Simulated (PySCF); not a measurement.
# C₃H₁₄Si₃: runs on many settings, part 2 of 3

PySCF 2.14.0. Atoms count from 0.

**4. Indirect couplings: PBE0/cc-pVDZ**

Job settings and geometry (Å):

```
{"job": {"kind": "j", "xc": "PBE0", "basis": "cc-pVDZ"}, "charge": 0, "multiplicity": 1}
C     -1.802942     0.092985     1.013609
C     -1.698609    -0.702116    -0.280955
C     -0.817105    -0.023084    -1.324327
Si     1.017256     0.198909    -0.800915
Si     1.298405     2.132063     0.461132
Si     1.789186    -1.785668     0.131259
H     -2.516530    -0.374098     1.689670
H     -2.137025     1.109211     0.812706
H     -0.840289     0.143691     1.518151
H     -2.703514    -0.838835    -0.692892
H     -1.299107    -1.696326    -0.060573
H     -1.250554     0.948144    -1.574513
H     -0.851326    -0.616643    -2.240630
H      1.709361     0.411112    -2.096675
H      1.288377     1.857116     1.903067
H      2.583734     2.778025     0.183226
H      0.270799     3.155347     0.239939
H      1.459799    -2.991911    -0.635249
H      3.247387    -1.776513     0.274337
H      1.247547    -2.010730     1.476599
```

Level: PBE0/cc-pVDZ indirect spin-spin coupling, non-relativistic, gas phase.

The log of the run:

```text
coarse grid: 16816 points
cycle   1  E = -990.6317716864  dE =  7.132e-02  |g| = 3.579e-01  |ddm| = 7.528e+00
cycle   2  E = -990.6189003246  dE =  1.287e-02  |g| = 4.210e-01  |ddm| = 1.483e+00
cycle   3  E = -990.6683298440  dE = -4.943e-02  |g| = 3.755e-02  |ddm| = 7.589e-01
cycle   4  E = -990.6686841306  dE = -3.543e-04  |g| = 1.864e-02  |ddm| = 9.151e-02
cycle   5  E = -990.6687849621  dE = -1.008e-04  |g| = 3.143e-03  |ddm| = 3.765e-02
cycle   6  E = -990.6687876400  dE = -2.678e-06  |g| = 6.735e-04  |ddm| = 6.904e-03
final grid: 144616 points
cycle   7  E = -990.6873281711  dE = -2.143e-05  |g| = 7.303e-03  |ddm| = 5.658e-02
cycle   8  E = -990.6873197304  dE =  8.441e-06  |g| = 9.158e-03  |ddm| = 2.851e-02
cycle   9  E = -990.6873426850  dE = -2.295e-05  |g| = 5.105e-04  |ddm| = 1.585e-02
cycle  10  E = -990.6873427615  dE = -7.650e-08  |g| = 1.389e-04  |ddm| = 1.085e-03
cycle  11  E = -990.6873427664  dE = -4.926e-09  |g| = 3.467e-05  |ddm| = 2.763e-04
cycle  12  E = -990.6873427668  dE = -3.479e-10  |g| = 7.856e-06  |ddm| = 8.005e-05
converged SCF energy = -990.6873427668

Indirect spin-spin couplings (Hz)
  i      j    bonds     total        FC       PSO       DSO        SD
  0 C    1 C    1     46.737    46.748    -0.206     0.195         -
  0 C    2 C    2     -1.050    -0.885    -0.190     0.024         -
  0 C    3 Si   3     -2.687    -2.671    -0.003    -0.020     0.007
  0 C    4 Si   4     -0.368    -0.403     0.029    -0.020     0.025
  0 C    6 H    1    130.494   128.929     0.877     0.689         -
  0 C    7 H    1    128.706   127.110     0.846     0.750         -
  0 C    8 H    1    126.676   124.985     0.873     0.818         -
  0 C    9 H    2     -2.459    -2.462     0.162    -0.159         -
  0 C   10 H    2     -2.554    -2.609     0.171    -0.115         -
  0 C   11 H    3      1.959     1.875     0.022     0.061         -
  0 C   12 H    3      8.745     8.880     0.264    -0.399         -
  0 C   13 H    4      0.254     0.445     0.108    -0.299         -
  0 C   14 H    5      0.862     0.792    -0.076     0.147         -
  0 C   15 H    5      0.458     0.641     0.050    -0.233         -
  0 C   16 H    5      0.168     0.099    -0.047     0.116         -
  0 C   19 H    5      0.295     0.196    -0.063     0.163         -
  1 C    2 C    1     46.025    46.047    -0.249     0.227         -
  1 C    3 Si   2      0.782     0.592     0.163    -0.021     0.047
  1 C    4 Si   3      0.082     0.082    -0.017     0.009     0.007
  1 C    5 Si   3     -1.792    -1.802     0.014    -0.017     0.014
  1 C    6 H    2     -2.176    -2.218     0.195    -0.153         -
  1 C    7 H    2     -2.545    -2.623     0.195    -0.117         -
  1 C    8 H    2     -2.349    -2.456     0.179    -0.072         -
  1 C    9 H    1    138.150   136.598     0.656     0.897         -
  1 C   10 H    1    133.424   131.796     0.655     0.973         -
  1 C   11 H    2     -3.220    -3.362     0.179    -0.037         -
  1 C   12 H    2     -3.024    -3.136     0.157    -0.046         -
  1 C   13 H    3      4.456     4.669     0.087    -0.299         -
  1 C   15 H    4     -0.327    -0.155     0.082    -0.253         -
  1 C   18 H    4      0.507     0.700     0.059    -0.252         -
  2 C    3 Si   1    -49.966   -49.397     1.033    -0.115    -1.487
  2 C    4 Si   2     -0.436    -0.592     0.117    -0.000     0.039
  2 C    5 Si   2     -0.101    -0.196     0.050    -0.001     0.046
  2 C    6 H    3      9.244     9.354     0.267    -0.377         -
  2 C    7 H    3      2.866     2.747    -0.001     0.120         -
  2 C    8 H    3      1.610     1.508     0.023     0.078         -
  2 C    9 H    2     -2.084    -2.184     0.187    -0.088         -
  2 C   10 H    2     -1.664    -1.786     0.140    -0.018         -
  2 C   11 H    1    132.616   130.715     0.931     0.969         -
  2 C   12 H    1    132.613   130.707     0.968     0.939         -
  2 C   13 H    2     -0.569    -0.536    -0.028    -0.005         -
  2 C   14 H    3      0.244     0.367     0.016    -0.140         -
  2 C   15 H    3      2.893     3.122     0.029    -0.257         -
  2 C   16 H    3      0.968     0.927    -0.046     0.088         -
  2 C   17 H    3      0.078     0.061    -0.018     0.035         -
  2 C   18 H    3      4.193     4.446     0.045    -0.298         -
  2 C   19 H    3     -0.521    -0.469     0.016    -0.068         -
  3 Si   4 Si   1     71.464    70.157    -1.029     0.045     2.291
  3 Si   5 Si   1     72.228    71.333    -1.383     0.045     2.233
  3 Si   8 H    4      0.445     0.591     0.065    -0.265     0.054
  3 Si   9 H    3    -12.451   -12.446    -0.173     0.233    -0.065
  3 Si  10 H    3     -2.806    -2.770     0.019    -0.082     0.028
  3 Si  11 H    2      4.923     4.933     0.106     0.014    -0.131
  3 Si  12 H    2      5.492     5.398     0.164     0.019    -0.089
  3 Si  13 H    1   -162.271  -162.176     0.489    -0.362    -0.222
  3 Si  14 H    2     -3.404    -3.432     0.030     0.088    -0.090
  3 Si  15 H    2     -2.634    -2.701     0.038     0.095    -0.066
  3 Si  16 H    2     -2.764    -2.816     0.009     0.113    -0.070
  3 Si  17 H    2     -2.260    -2.350     0.034     0.117    -0.062
  3 Si  18 H    2     -3.201    -3.272     0.051     0.090    -0.070
  3 Si  19 H    2     -2.546    -2.562     0.015     0.087    -0.086
  4 Si   5 Si   2      4.940     5.166    -0.033    -0.009    -0.184
  4 Si   6 H    5     -0.199    -0.238    -0.105     0.118     0.026
  4 Si   8 H    5     -0.476    -0.425     0.111    -0.248     0.085
  4 Si   9 H    4     -0.326    -0.387    -0.117     0.161     0.016
  4 Si  11 H    3     -2.274    -2.265     0.025    -0.073     0.040
  4 Si  12 H    3     -6.696    -6.791    -0.106     0.216    -0.015
  4 Si  13 H    2     -1.616    -1.667     0.034     0.085    -0.069
  4 Si  14 H    1   -165.922  -165.925     0.519    -0.210    -0.306
  4 Si  15 H    1   -170.241  -170.265     0.531    -0.189    -0.318
  4 Si  16 H    1   -176.445  -176.479     0.557    -0.202    -0.321
  4 Si  17 H    3     -8.083    -8.227    -0.053     0.210    -0.013
  4 Si  18 H    3      0.638     0.592    -0.014     0.034     0.026
  4 Si  19 H    3      0.492     0.463    -0.003     0.012     0.020
  5 Si   9 H    4      0.364     0.309    -0.119     0.147     0.026
  5 Si  10 H    4      0.151     0.260     0.070    -0.242     0.064
  5 Si  11 H    3     -5.780    -5.868    -0.129     0.234    -0.018
  5 Si  12 H    3      0.049     0.033    -0.036     0.026     0.026
  5 Si  13 H    2     -1.307    -1.372     0.042     0.093    -0.070
  5 Si  14 H    3     -0.463    -0.465    -0.003    -0.027     0.031
  5 Si  15 H    3     -0.300    -0.390    -0.021     0.087     0.024
  5 Si  16 H    3     -6.127    -6.275    -0.051     0.197     0.001
  5 Si  17 H    1   -175.369  -175.372     0.523    -0.198    -0.322
  5 Si  18 H    1   -170.675  -170.669     0.501    -0.192    -0.315
  5 Si  19 H    1   -166.316  -166.295     0.503    -0.214    -0.309
  6 H    7 H    2    -11.633   -11.246     2.076    -2.464         -
  6 H    8 H    2    -11.782   -11.525     2.014    -2.271         -
  6 H    9 H    3      2.698     2.641     0.295    -0.237         -
  6 H   10 H    3      1.655     1.610     0.444    -0.399         -
  6 H   11 H    4     -0.601    -0.306     1.021    -1.315         -
  6 H   12 H    4      1.275     1.649     1.210    -1.584         -
  6 H   13 H    5     -0.839    -0.177     0.664    -1.326         -
  6 H   14 H    6      0.208     0.120     0.274    -0.187         -
  6 H   17 H    6     -0.178    -0.001     0.290    -0.467         -
  6 H   18 H    6     -0.500    -0.011     0.356    -0.845         -
  6 H   19 H    6      0.292     0.007    -0.002     0.287         -
  7 H    8 H    2    -10.769   -10.635     1.944    -2.078         -
  7 H    9 H    3      1.795     1.816     0.514    -0.534         -
  7 H   10 H    3      9.837    10.575     1.890    -2.627         -
  7 H   11 H    4      0.460    -0.225    -0.926     1.611         -
  7 H   12 H    4     -0.551    -0.227     1.024    -1.348         -
  7 H   13 H    5     -0.629    -0.030     0.368    -0.968         -
  7 H   14 H    6      0.273     0.008    -0.182     0.446         -
  7 H   15 H    6     -0.654     0.055     0.158    -0.866         -
  7 H   16 H    6      0.987     0.309    -0.719     1.397         -
  7 H   17 H    6     -0.189     0.178     0.503    -0.871         -
  7 H   18 H    6     -0.571    -0.042     0.394    -0.923         -
  8 H    9 H    3      9.563    10.299     1.877    -2.613         -
  8 H   10 H    3      3.164     2.857     0.231     0.077         -
  8 H   11 H    4     -0.166    -0.192     0.502    -0.477         -
  8 H   12 H    4     -0.805    -0.414     1.073    -1.463         -
  8 H   13 H    5     -1.005     0.004     0.226    -1.235         -
  8 H   14 H    6      1.091     0.071    -1.137     2.157         -
  8 H   15 H    6     -0.251     0.598     0.005    -0.854         -
  8 H   16 H    6      0.310     0.086    -0.344     0.568         -
  8 H   17 H    6     -0.299     0.019    -0.003    -0.315         -
  8 H   18 H    6     -0.488    -0.010    -0.082    -0.395         -
  8 H   19 H    6      1.003     0.082    -0.976     1.896         -
  9 H   10 H    2    -11.628   -11.426     1.706    -1.908         -
  9 H   11 H    3      2.665     2.503     0.303    -0.141         -
  9 H   12 H    3      2.960     2.764     0.205    -0.008         -
  9 H   14 H    5     -0.287    -0.019     0.537    -0.804         -
  9 H   15 H    5      0.203     0.778     0.492    -1.067         -
  9 H   18 H    5     -0.794    -0.140     0.517    -1.171         -
 10 H   11 H    3      9.439    10.136     1.825    -2.522         -
 10 H   12 H    3      1.961     1.703     0.309    -0.051         -
 10 H   13 H    4     -0.762    -0.091     0.356    -1.028         -
 10 H   15 H    5     -0.610     0.030     0.360    -0.999         -
 10 H   16 H    5     -0.257     0.044     0.472    -0.772         -
 10 H   17 H    5      0.724     0.094    -0.806     1.435         -
 10 H   18 H    5     -0.984    -0.072     0.065    -0.977         -
 10 H   19 H    5      0.847     0.113    -0.841     1.575         -
 11 H   12 H    2    -12.760   -12.893     1.825    -1.691         -
 11 H   13 H    3      0.045     0.135     0.187    -0.277         -
 11 H   14 H    4     -0.342     0.128     0.172    -0.642         -
 11 H   15 H    4     -0.713    -0.097     0.127    -0.743         -
 11 H   16 H    4      0.631    -0.013    -0.618     1.262         -
 11 H   17 H    4     -0.771    -0.341     0.582    -1.011         -
 11 H   19 H    4     -0.455     0.005     0.555    -1.015         -
 12 H   13 H    3      3.522     3.119    -0.177     0.580         -
 12 H   14 H    4     -0.543     0.120     0.566    -1.229         -
 12 H   15 H    4      0.551     1.214     0.419    -1.082         -
 12 H   16 H    4     -0.493    -0.207     0.479    -0.765         -
 12 H   17 H    4      0.296    -0.018    -0.255     0.569         -
 12 H   18 H    4     -1.029    -0.303     0.276    -1.003         -
 12 H   19 H    4     -0.380     0.052     0.342    -0.774         -
 13 H   14 H    3      6.157     7.450     0.369    -1.662         -
 13 H   15 H    3      1.849     1.705    -0.026     0.170         -
 13 H   16 H    3     -0.992    -0.406     0.187    -0.773         -
 13 H   17 H    3     -0.729    -0.437     0.101    -0.393         -
 13 H   18 H    3     -0.109     0.005     0.055    -0.169         -
 13 H   19 H    3      7.131     8.519     0.396    -1.783         -
 14 H   15 H    2     -7.098    -5.906     0.518    -1.711         -
 14 H   16 H    2     -6.617    -5.441     0.475    -1.651         -
 14 H   17 H    4     -1.014    -0.346     0.236    -0.904         -
 14 H   19 H    4      0.498     0.015    -0.227     0.710         -
 15 H   16 H    2     -5.598    -4.371     0.527    -1.754         -
 15 H   17 H    4     -0.644     0.046     0.253    -0.942         -
 15 H   19 H    4     -0.435     0.010     0.164    -0.609         -
 16 H   17 H    4      1.920     2.646     0.307    -1.033         -
 16 H   18 H    4     -1.102    -0.372     0.259    -0.989         -
 16 H   19 H    4     -0.840    -0.337     0.205    -0.708         -
 17 H   18 H    2     -6.380    -5.149     0.537    -1.768         -
 17 H   19 H    2     -5.969    -4.805     0.475    -1.638         -
 18 H   19 H    2     -7.571    -6.369     0.508    -1.709         -
```

It took 26 s on 1 thread of AMD EPYC 9R45, shared host; peak memory 0.92 GiB.

The basis is not made for couplings: without tight functions at the nuclei these values are rough.

Beyond four bonds or across contacts, the largest of 1 Hz or more: H8–H14 1.1 Hz, H8–H13 -1.0 Hz, H8–H19 1.0 Hz.

A choice of the couplings up to four bonds, sorted by the number of bonds, with means over like pairs; isotopes 13C, 1H, 29Si:

```
   pair  bonds  J (Hz)  Fermi contact (Hz)  dihedral (°)
Si4–H14      1  -170.8              -170.8             –
Si3–H13      1  -162.3              -162.2             –
  C1–H9      1   135.8               134.2             –
 C2–H11      1   132.6               130.7             –
  C0–H6      1   128.6               127.0             –
Si3–Si4      1    71.8                70.7             –
 C2–Si3      1   -50.0               -49.4             –
  C0–C1      1    46.7                46.7             –
  C1–C2      1    46.0                46.0             –
H11–H12      2   -12.8               -12.9             –
 H9–H10      2   -11.6               -11.4             –
  H6–H7      2   -11.4               -11.1             –
H14–H15      2    -6.5                -5.3             –
Si3–H11      2     5.2                 5.2             –
Si4–Si5      2     4.9                 5.2             –
 C1–H11      2    -3.1                -3.2             –
Si3–H14      2    -2.8                -2.9             –
  C0–H9      2    -2.5                -2.5             –
 Si3–H9      3    -7.6                -7.6             –
 H9–H12      3     6.2                 6.4             –
 C0–H11      3     5.4                 5.4             –
  H6–H9      3     4.8                 5.0             –
  C2–H6      3     4.6                 4.5             –
 C1–H13      3     4.5                 4.7           161
Si4–H11      3    -3.7                -3.7             –
 C0–Si3      3    -2.7                -2.7            62
 H9–H11      3     2.3                 2.1            60
```

Where two rows join the same classes of atoms, they are different kinds of pair (such as cis and trans), each a mean over its own pairs alone.

Means hide unlike values in this fixed geometry: Si3–H9 from -12.5 to -2.8 Hz; H9–H12 from 3.0 to 9.4 Hz; C0–H11 from 2.0 to 8.7 Hz. They hold only if the pairs exchange fast.

The spin-dipole term was solved for some atoms only; pairs without it lack that part.

Joined with the shifts from before (PBE0/pcSseg-1, scaled to CDCl3 for protons on carbon, raw for the others), the couplings predict the line list below for 400 MHz.

1H NMR δ 4.01 (m, 1H), 3.51 (d, J = 2.2 Hz, 6H), 1.61 (sext, J = 4.8 Hz, 2H), 1.18 (m, 2H), 1.00 (t, J = 4.8 Hz, 3H). The letters are first-order; like nuclei with unlike couplings give more lines.

(Continued in part 3 of 3.)
